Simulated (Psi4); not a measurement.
**BClF2 (SMILES FB(F)Cl): PBE0/cc-pVDZ (sweep point 5)**

What is the vertical singlet–triplet gap of BClF2 at PBE0/cc-pVDZ (sweep point 5)? 

The results are computed with Psi4 1.11.

### 1 The system as given

BClF2: 4 atoms, total charge 0, spin state singlet. As SMILES, `FB(F)Cl`. The shape is that of a PBE0-D4/def2-TZVP optimisation.

Bond lengths: F1–B2 1.310 Å, B2–F3 1.310 Å, B2–Cl4 1.740 Å. Angles: F1–B2–F3 119.0°, F1–B2–Cl4 120.5°, F3–B2–Cl4 120.5°.

### 2 The energy at PBE0/cc-pVDZ (sweep point 5)

Input file run.py:

```python
import psi4

psi4.set_memory(1600000000)
psi4.set_num_threads(1)
psi4.core.set_output_file('output.dat', False)

m = psi4.geometry("""
0 1
F     -0.32824543    -2.37028348    -1.03235738
B     -0.12680062    -0.07804569    -0.11716302
F     -1.91164695     1.56866166    -0.60036599
Cl     2.47157280     0.76590600     1.71152495
units bohr
symmetry c1
""")

options = {'puream': True, 'scf_type': 'pk', 'dft_radial_points': 99, 'dft_spherical_points': 590}
psi4.set_options(options)

energy_value, wavefunction = psi4.energy("pbe0/cc-pVDZ", return_wfn=True)
print(f'total energy {energy_value:.8f} hartree = {energy_value * 27.211386:.5f} eV')
for k, v in sorted(psi4.core.scalar_variables().items()):
    print(f'{k:45s} {v:18.10f}')
```

The run is started by

```sh
$ python run.py
```

output.dat:

```text
[...]
  Running in c1 symmetry.
[...]
  Nuclear repulsion =  142.136300707000061
[...]
  Multiplicity = 1
[...]
  Nalpha       = 20
  Nbeta        = 20
[...]
    Number of basis functions: 60
[...]
   @RKS iter   1:  -684.47790861972032   -3.01162e-01   6.94400e-03 ADIIS/DIIS
[...]
   @RKS iter   7:  -684.53534421170389   -3.46540e-09   8.98328e-07 DIIS
[...]
    Orbital Energies [Eh]
    ---------------------
    Doubly Occupied:
       1A   -101.737460     2A    -24.822785     3A    -24.822730
       4A     -9.555318     5A     -7.287731     6A     -7.282056
       7A     -7.280465     8A     -6.955107     9A     -1.299931
      10A     -1.271066    11A     -0.886929    12A     -0.620610
      13A     -0.579054    14A     -0.542453    15A     -0.533679
      16A     -0.472496    17A     -0.460767    18A     -0.436915
      19A     -0.372965    20A     -0.358735
[...]
  @RKS Final Energy:  -684.53534421170389
   => Energetics <=
    Nuclear Repulsion Energy =            142.1363007070000606
    One-Electron Energy =               -1229.7644899128515590
    Two-Electron Energy =                 443.1500818429456103
    DFT Exchange-Correlation Energy =     -40.0572368487980697
    Empirical Dispersion Energy =           0.0000000000000000
    VV10 Nonlocal Energy =                  0.0000000000000000
    Total Energy =                       -684.5353442117038867
[...]
 Multipole Moments:
 ------------------------------------------------------------------------------------
     Multipole            Electronic (a.u.)      Nuclear  (a.u.)        Total (a.u.)
 ------------------------------------------------------------------------------------
 L = 1.  Multiply by 2.5417464519 to convert [e a0] to [Debye]
 Dipole X            :         -0.9585155            0.9901965            0.0316810
 Dipole Y            :         -0.3110448            0.3216348            0.0105900
 Dipole Z            :         -0.6744181            0.6969061            0.0224880
 Magnitude           :                                                    0.0402684
[...]
```

The script printed:

```text
total energy -684.53534421 hartree = -18627.15548 eV
CURRENT ENERGY                                   -684.5353442117
CURRENT REFERENCE ENERGY                         -684.5353442117
DD SOLVATION ENERGY                                 0.0000000000
DFT FUNCTIONAL TOTAL ENERGY                      -684.5353442117
DFT TOTAL ENERGY                                 -684.5353442117
DFT VV10 ENERGY                                     0.0000000000
DFT XC ENERGY                                     -40.0572368488
GRID ELECTRONS ALPHA                               20.0000001130
GRID ELECTRONS BETA                                20.0000001130
GRID ELECTRONS TOTAL                               40.0000002259
NUCLEAR REPULSION ENERGY                          142.1363007070
ONE-ELECTRON ENERGY                             -1229.7644899129
PCM POLARIZATION ENERGY                             0.0000000000
PE ENERGY                                           0.0000000000
SCF ITERATION ENERGY                             -684.5353442117
SCF ITERATIONS                                      7.0000000000
SCF TOTAL ENERGY                                 -684.5353442117
TWO-ELECTRON ENERGY                               443.1500818429
XC GRID RADIAL POINTS                              99.0000000000
XC GRID SPHERICAL POINTS                          590.0000000000
XC GRID TOTAL POINTS                           222079.0000000000
```

Wall time 7.2 s (1 thread of Intel Xeon Platinum 8488C (Sapphire Rapids), shared host); peak memory 0.67 GiB.

### 3 The triplet

Input file bclf2.py:

```python
import psi4

psi4.set_memory(1600000000)
psi4.set_num_threads(1)
psi4.core.set_output_file('psi4.out', False)

geom = psi4.geometry("""
0 3
F     -0.32824543    -2.37028348    -1.03235738
B     -0.12680062    -0.07804569    -0.11716302
F     -1.91164695     1.56866166    -0.60036599
Cl     2.47157280     0.76590600     1.71152495
units bohr
symmetry c1
""")

psi4.set_options({
    'basis': 'cc-pVDZ',
    'reference': 'uks',
    'puream': True,
    'scf_type': 'pk',
    'dft_radial_points': 99,
    'dft_spherical_points': 590,
    'maxiter': 150,
})

E = psi4.energy('pbe0')
print(f'pbe0 energy: {E:.10f} Eh')
```

The run is started by

```sh
$ python bclf2.py
```

psi4.out:

```text
[...]
  Running in c1 symmetry.
[...]
  Nuclear repulsion =  142.136300707000061
[...]
  Multiplicity = 3
[...]
  Nalpha       = 21
  Nbeta        = 19
[...]
    Number of basis functions: 60
[...]
   @UKS iter   1:  -684.10958933221707    6.71571e-02   8.82503e-03 ADIIS/DIIS
[...]
   @UKS iter  12:  -684.23506437665833   -3.05283e-09   1.79164e-07 DIIS
[...]
   @S^2 Observed:                2.005699249E+00
[...]
    Orbital Energies [Eh]
    ---------------------
    Alpha Occupied:
       1A   -101.848966     2A    -24.786082     3A    -24.786071
       4A     -9.661790     5A     -7.403798     6A     -7.388371
       7A     -7.383138     8A     -6.840553     9A     -1.262708
      10A     -1.235809    11A     -0.973897    12A     -0.596544
      13A     -0.549694    14A     -0.549633    15A     -0.509595
      16A     -0.480533    17A     -0.449829    18A     -0.445305
      19A     -0.438476    20A     -0.429731    21A     -0.071482
    Alpha Virtual:
      22A      0.059233    23A      0.172768    24A      0.204974
      25A      0.215950    26A      0.279112    27A      0.358497
[...]
  @UKS Final Energy:  -684.23506437665833
   => Energetics <=
    Nuclear Repulsion Energy =            142.1363007070000606
    One-Electron Energy =               -1229.0435129521185900
    Two-Electron Energy =                 442.7184007787593600
    DFT Exchange-Correlation Energy =     -40.0462529102991596
    Empirical Dispersion Energy =           0.0000000000000000
    VV10 Nonlocal Energy =                  0.0000000000000000
    Total Energy =                       -684.2350643766582152
[...]
 Multipole Moments:
 ------------------------------------------------------------------------------------
     Multipole            Electronic (a.u.)      Nuclear  (a.u.)        Total (a.u.)
 ------------------------------------------------------------------------------------
 L = 1.  Multiply by 2.5417464519 to convert [e a0] to [Debye]
 Dipole X            :          0.0426765            0.9901965            1.0328730
 Dipole Y            :          0.0139999            0.3216348            0.3356347
 Dipole Z            :          0.0297769            0.6969061            0.7266831
 Magnitude           :                                                    1.3067308
[...]
```

The script printed:

```text
pbe0 energy: -684.2350643767 Eh
```

It took 11 s on 1 thread of Intel Xeon Platinum 8488C (Sapphire Rapids), shared host; peak memory 0.67 GiB.

### 4 What came out

Level: PBE0/cc-pVDZ (sweep point 5).

| quantity | value |
| --- | --- |
| singlet: total energy | -684.53534 Eh |
| singlet: dipole moment | 0.10 D |
| singlet: HOMO energy | -9.76 eV |
| singlet: LUMO energy | 0.05 eV |
| singlet: HOMO–LUMO gap | 9.81 eV |
| triplet: total energy | -684.23506 Eh |
| triplet: dipole moment | 3.32 D |
| triplet: HOMO energy (highest over α and β) | -1.95 eV |
| triplet: ⟨S²⟩ | 2.006 |
| vertical energy of the triplet above the singlet | 8.171 eV |

At this shape the triplet lies 8.17 eV (788 kJ/mol) above the singlet.
